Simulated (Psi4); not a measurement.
**HBr (hydrogen bromide): SCAN/cc-pV5Z (density fitting with def2-universal-jkfit, sweep point 4)**

Aim: the vertical ionisation energy of HBr (hydrogen bromide) at SCAN/cc-pV5Z (density fitting with def2-universal-jkfit, sweep point 4), from 2 runs. 

The results are computed with Psi4 1.11.

**1. The structure to begin with**

HBr: 2 atoms, total charge 0, spin state singlet. As SMILES, `Br`. The coordinates come from a PBE0-D4/def2-TZVP relaxation.

Bond lengths: Br1–H2 1.420 Å.

**2. A single-point energy at SCAN/cc-pV5Z (density fitting with def2-universal-jkfit, sweep point 4)**

input.dat reads:

```
memory 1.6 GB

molecule m {
  0 1
  Br    -1.13992059     0.41188471    -0.57646095
  H      1.13992059    -0.41188471     0.57646095
  units bohr
  symmetry c1
}

set globals {
  basis cc-pV5Z
  reference rks
  puream true
  scf_type df
  dft_radial_points 99
  dft_spherical_points 590
  df_basis_scf def2-universal-jkfit
}

result, w = energy('scan', return_wfn=True)
```

Run with:

```sh
$ psi4 -i input.dat -o output.dat -n 1
```

output.dat:

```text
[...]
  Running in c1 symmetry.
[...]
  Nuclear repulsion =   13.038750043586015
[...]
  Multiplicity = 1
[...]
  Nalpha       = 18
  Nbeta        = 18
[...]
    Number of basis functions: 159
[...]
   @DF-RKS iter   1: -2574.48688582484056   -1.00992e+00   1.48632e-02 DIIS/ADIIS
[...]
   @DF-RKS iter   7: -2574.99590283307816   -1.02327e-07   2.70192e-07 DIIS
[...]
    Orbital Energies [Eh]
    ---------------------
    Doubly Occupied:
       1A   -482.265449     2A    -62.288071     3A    -56.073558
       4A    -56.070659     5A    -56.070659     6A     -8.638824
       7A     -6.442342     8A     -6.430724     9A     -6.430724
      10A     -2.538500    11A     -2.535004    12A     -2.535004
      13A     -2.526432    14A     -2.526432    15A     -0.760980
      16A     -0.423423    17A     -0.286249    18A     -0.286249
[...]
  @DF-RKS Final Energy: -2574.99590283307816
   => Energetics <=
    Nuclear Repulsion Energy =             13.0387500435860151
    One-Electron Energy =               -3609.2686033938898618
    Two-Electron Energy =                1113.1231675317339977
    DFT Exchange-Correlation Energy =     -91.8892170145081764
    Empirical Dispersion Energy =           0.0000000000000000
    VV10 Nonlocal Energy =                  0.0000000000000000
    Total Energy =                      -2574.9959028330781621
[...]
 Multipole Moments:
 ------------------------------------------------------------------------------------
     Multipole            Electronic (a.u.)      Nuclear  (a.u.)        Total (a.u.)
 ------------------------------------------------------------------------------------
 L = 1.  Multiply by 2.5417464519 to convert [e a0] to [Debye]
 Dipole X            :         -0.0000000            0.0000000           -0.0000000
 Dipole Y            :          0.0000000            0.0000000            0.0000000
 Dipole Z            :         -1.1138020            1.4657917            0.3519897
 Magnitude           :                                                    0.3519897
[...]
```

It took 31 s on 1 thread of Intel Xeon at 2.70GHz, shared host; peak memory 1.8 GiB.

**3. The doublet cation at the same level**

calc.dat reads:

```
memory 1.6 GB

molecule {
  1 2
  Br    -1.13992059     0.41188471    -0.57646095
  H      1.13992059    -0.41188471     0.57646095
  units bohr
  symmetry c1
}

set {
  basis cc-pV5Z
  reference uks
  puream true
  scf_type df
  dft_radial_points 99
  dft_spherical_points 590
  maxiter 100
  df_basis_scf def2-universal-jkfit
}

energy("scan")
print_variables()
```

Run with:

```sh
$ psi4 -i calc.dat -o calc.out -n 1
```

calc.out:

```text
[...]
  Running in c1 symmetry.
[...]
  Nuclear repulsion =   13.038750043586015
[...]
  Multiplicity = 2
[...]
  Nalpha       = 18
  Nbeta        = 17
[...]
    Number of basis functions: 159
[...]
   @DF-UKS iter   1: -2574.18822868342022   -7.11268e-01   1.39396e-02 DIIS/ADIIS
[...]
   @DF-UKS iter   7: -2574.56505753882311   -3.79137e-07   8.26232e-07 DIIS
[...]
   @S^2 Observed:                7.552158516E-01
[...]
    Orbital Energies [Eh]
    ---------------------
    Alpha Occupied:
       1A   -482.663668     2A    -62.683718     3A    -56.473364
       4A    -56.467508     5A    -56.464396     6A     -9.033246
       7A     -6.840973     8A     -6.829537     9A     -6.817476
      10A     -2.937808    11A     -2.936069    12A     -2.927103
      13A     -2.918250    14A     -2.917212    15A     -1.140639
      16A     -0.758524    17A     -0.683961    18A     -0.624882
    Alpha Virtual:
      19A     -0.315643    20A     -0.134207    21A     -0.109924
      22A     -0.084741    23A     -0.067468    24A     -0.065174
      25A     -0.057765    26A     -0.045320    27A     -0.033255
[...]
  @DF-UKS Final Energy: -2574.56505753882311
   => Energetics <=
    Nuclear Repulsion Energy =             13.0387500435860151
    One-Electron Energy =               -3595.4375501095883010
    Two-Electron Energy =                1099.4226766286415113
    DFT Exchange-Correlation Energy =     -91.5889341014620868
    Empirical Dispersion Energy =           0.0000000000000000
    VV10 Nonlocal Energy =                  0.0000000000000000
    Total Energy =                      -2574.5650575388231118
[...]
 Multipole Moments:
 ------------------------------------------------------------------------------------
     Multipole            Electronic (a.u.)      Nuclear  (a.u.)        Total (a.u.)
 ------------------------------------------------------------------------------------
 L = 1.  Multiply by 2.5417464519 to convert [e a0] to [Debye]
 Dipole X            :         -0.0000000            0.0000000           -0.0000000
 Dipole Y            :          0.0000000            0.0000000            0.0000000
 Dipole Z            :         -0.8767080            1.4657917            0.5890837
 Magnitude           :                                                    0.5890837
[...]
```

Wall time 40 s (1 thread of Intel Xeon at 2.70GHz, shared host); peak memory 1.8 GiB.

**4. What came out**

Level: SCAN/cc-pV5Z (density fitting with def2-universal-jkfit, sweep point 4).

| quantity | value |
| --- | --- |
| singlet HBr: total energy | -2574.99590 Eh |
| singlet HBr: dipole moment | 0.89 D |
| singlet HBr: HOMO energy | -7.79 eV |
| singlet HBr: LUMO energy | -0.82 eV |
| singlet HBr: HOMO–LUMO gap | 6.97 eV |
| doublet cation: total energy | -2574.56506 Eh |
| doublet cation: HOMO energy (highest over α and β) | -16.60 eV |
| doublet cation: LUMO energy (lowest over α and β) | -15.59 eV |
| doublet cation: ⟨S²⟩ | 0.755 |
| vertical ionisation energy (to the doublet cation) | 11.724 eV |

**Reading.** The vertical ionisation energy comes to 11.72 eV (1131 kJ/mol). The negative HOMO energy of the first species, 7.79 eV, lies 3.93 eV below that difference.
